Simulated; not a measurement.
# In4SbAs3: a closer look at a trial structure, part 3 of 4

This session takes a relaxed cell of In4SbAs3 and sets out to compute bands, density of states and charges, tighten the relaxation, test it by its phonons and get its elastic tensor.

DFT PBE, scalar-relativistic, plane waves, PAW. The steps go on from the part before.

## (5) Phonons at the zone centre

Input file input.yaml:

```yaml
crystal:
  lattice:
    - [-3.151379413, 3.151379413, 6.2925754529]
    - [3.151379413, -3.151379413, 6.2925754529]
    - [3.151379413, 3.151379413, -6.2925754529]
  atoms:
    - { symbol: In, position: [0.8682042582, 0.3899544754, 0.0] }
    - { symbol: In, position: [0.3899544754, 0.8682042582, 0.0] }
    - { symbol: In, position: [0.1317957418, 0.1317957418, 0.5217502172] }
    - { symbol: In, position: [0.6100455246, 0.6100455246, 0.4782497828] }
    - { symbol: Sb, position: [0.0, 0.0, 0.0] }
    - { symbol: As, position: [0.75, 0.25, 0.5] }
    - { symbol: As, position: [0.25, 0.75, 0.5] }
    - { symbol: As, position: [0.5, 0.5, 0.0] }
basis:
  ecutwfc: 420
kpoints:
  mp_grid: { grid: [8, 8, 8] }
hamiltonian:
  xc: pbe
scf:
  occupations: { method: fermi_dirac, width: 0.15 }
output:
  eigenvalues: true
phonons:
  method: dfpt
  eigenvectors: true
```

The run is started by

```
$ dft run input.yaml --threads 4 --pin off --max-ram 8192MiB --backend cpu --events-out ev --progress --plain --runs-dir out
```

Log:

```text
Warning: RAYON_NUM_THREADS=4 ignored (pool sized by the plan → 4); use --threads N
band count auto-derived: 70 (N_el = 112.0; filled up to band 56; 68 by the electrons, moments and atoms)
Engine: dft, aarch64-unknown-linux-gnu
Pseudopotentials: kind: paw
Pseudopotential: In, paw, valence charge 13, recommended cutoff 420 eV (normal), In.paw
Pseudopotential: Sb, paw, valence charge 15, recommended cutoff 420 eV (normal), Sb.paw
Pseudopotential: As, paw, valence charge 15, recommended cutoff 420 eV (normal), As.paw
Functional definition: PBE
  parameter kappa = 0.804
  parameter beta = 0.06672455060314922
  exchange = pbe_x(kappa = kappa, mu = beta*pi^2/3)
  correlation = pbe_c(beta = beta)
Crystal: 8 atoms, lattice volume = 249.971 Å³
Basis set: ecut = 420 eV, 4909 PW (Γ), exchange–correlation on 108×108×108 points (8 copies of the dense FFT grid, shifted against one another)
Bands: 70, of which v1, the nominal top of the filled ones, is band 56 counted from 1 (55 counted from 0)
Symmetry: 8 space group operations
k-points: 260 of 512 (irreducible under 1 space group operation, time reversal used)
Non-local potential: In, projectors of the file, l = 0: 2, l = 1: 2, l = 2: 2, l = 3: 2
Non-local potential: Sb, projectors of the file, l = 0: 2, l = 1: 2, l = 2: 2, l = 3: 2
Non-local potential: As, projectors of the file, l = 0: 2, l = 1: 2, l = 2: 3, l = 3: 1
PAW form: soft (Blöchl's): semilocal exchange-correlation on the pseudo side does not see the compensation charge
PAW one-centre angular grid: In, 590 points (default); XC on 64 Gauss nodes
PAW one-centre angular grid: Sb, 590 points (default); XC on 64 Gauss nodes
PAW one-centre angular grid: As, 590 points (default); XC on 64 Gauss nodes
Initial density: superposition of atomic densities (neutral atoms: chi_scale 0, normalization atom), corrected by the library's trained network
Initial wavefunctions: pseudopotential atomic-orbital guess
Functional: x = pbe(κ = 0.804, μ = 0.2195149727645171), c = pbe(β = 0.06672455060314922)
SCF iter   1: F=—  HF=-43445.923558 eV  |F-HF|=—  |Δ(HF+E_count)|=         —  Δρ=2.35e-3  dr2=3.15e-2  ethr=1.77e-3  ⟨swp⟩=7.4  Hψ=70637  notcnv=0
preconditioner: auto → Resta (q_TF=auto, 2.387 Å⁻¹)  ε∞=3.1  [insulator: Δε(μ)=0.477 eV  Ē_g=13.903 eV  σ=0.150 eV  W_gap=0.64  n_scr=60 (ndim 8)  ℏωp=19.9 eV  f_vac=0.124  D(μ)=0.23/eV (n_scr^D=0)  ε∞_Penn≈3.1]
SCF iter   2: F=—  HF=-43445.910420 eV  |F-HF|=—  |Δ(HF+E_count)|=   1.31e-2  Δρ=1.15e-3  dr2=5.82e-3  ethr=2.81e-5  ⟨swp⟩=2.0  Hψ=30267  notcnv=0
SCF iter   3: F=—  HF=-43445.909764 eV  |F-HF|=—  |Δ(HF+E_count)|=   6.57e-4  Δρ=3.88e-4  dr2=7.62e-4  ethr=5.20e-6  ⟨swp⟩=2.4  Hψ=26875  notcnv=0
SCF iter   4: F=—  HF=-43445.910010 eV  |F-HF|=—  |Δ(HF+E_count)|=   2.47e-4  Δρ=1.82e-4  dr2=1.33e-4  ethr=6.80e-7  ⟨swp⟩=2.0  Hψ=21085  notcnv=0
SCF iter   5: F=—  HF=-43445.910168 eV  |F-HF|=—  |Δ(HF+E_count)|=   1.58e-4  Δρ=4.78e-5  dr2=6.69e-6  ethr=1.19e-7  ⟨swp⟩=3.0  Hψ=30689  notcnv=0
SCF iter   6: F=—  HF=-43445.910228 eV  |F-HF|=—  |Δ(HF+E_count)|=   5.94e-5  Δρ=2.18e-5  dr2=1.17e-6  ethr=5.97e-9  ⟨swp⟩=2.0  Hψ=30113  notcnv=0
SCF iter   7: F=—  HF=-43445.910229 eV  |F-HF|=—  |Δ(HF+E_count)|=   1.04e-6  Δρ=5.53e-6  dr2=1.08e-7  ethr=1.05e-9  ⟨swp⟩=2.0  Hψ=30117  notcnv=0
SCF iter   8: F=—  HF=-43445.910229 eV  |F-HF|=—  |Δ(HF+E_count)|=   2.17e-7  Δρ=1.96e-6  dr2=9.69e-9  ethr=9.63e-11  ⟨swp⟩=2.0  Hψ=30177  notcnv=0
SCF iter   9: F=—  HF=-43445.910229 eV  |F-HF|=—  |Δ(HF+E_count)|=   1.68e-8  Δρ=3.74e-7  dr2=4.69e-10  ethr=8.65e-12  ⟨swp⟩=2.0  Hψ=32777  notcnv=0
SCF iter  10: F=—  HF=-43445.910229 eV  |F-HF|=—  |Δ(HF+E_count)|=  5.46e-10  Δρ=1.78e-7  dr2=8.47e-11  ethr=1.00e-12  ⟨swp⟩=2.0  Hψ=32604  notcnv=0
SCF iter  11: F=—  HF=-43445.910229 eV  |F-HF|=—  |Δ(HF+E_count)|=  2.98e-10  Δρ=6.63e-8  dr2=1.35e-11  ethr=1.00e-12  ⟨swp⟩=2.0  Hψ=19482  notcnv=0
SCF iter  12: F=-43445.910229 eV  HF=-43445.910229 eV  |F-HF|=1.46e-11  |Δ(HF+E_count)|=  5.09e-11  Δρ=1.79e-8  dr2=1.21e-12  ethr=1.00e-12  ⟨swp⟩=10.4  Hψ=84435  notcnv=0
SCF 1 converged in 12 iterations: F = -43445.910229 eV  dr2 = 1.21e-12
DFPT response loops at Γ: preconditioner auto → Kerker (q_TF=auto, 2.387 Å⁻¹) (partly filled bands, converged f_vac=0.112); β = 1.00, the filter's whole step (`scf.mixing.beta` (0.50) is not read by the response loops under this deck's `scf.mixing.preconditioner`; to damp them name `kerker` or `kerker_dos`, under which they read `scf.mixing.beta`, and type it under 1.00, their step now; both keys bind the ground state too); Broyden in place of MSR1
the response loops of the zone centre start from zero, take more passes and end by a threshold: the memory limit or budget leaves too little room for the subspace of the ground state's own states beside the solves, or none could be made (phonons.method)
```

Wall time 41 min (4 threads of Arm Neoverse V1, shared host).

The run hit its time limit, so its numbers aren't used.

(Part 3 of 4 ends here.)
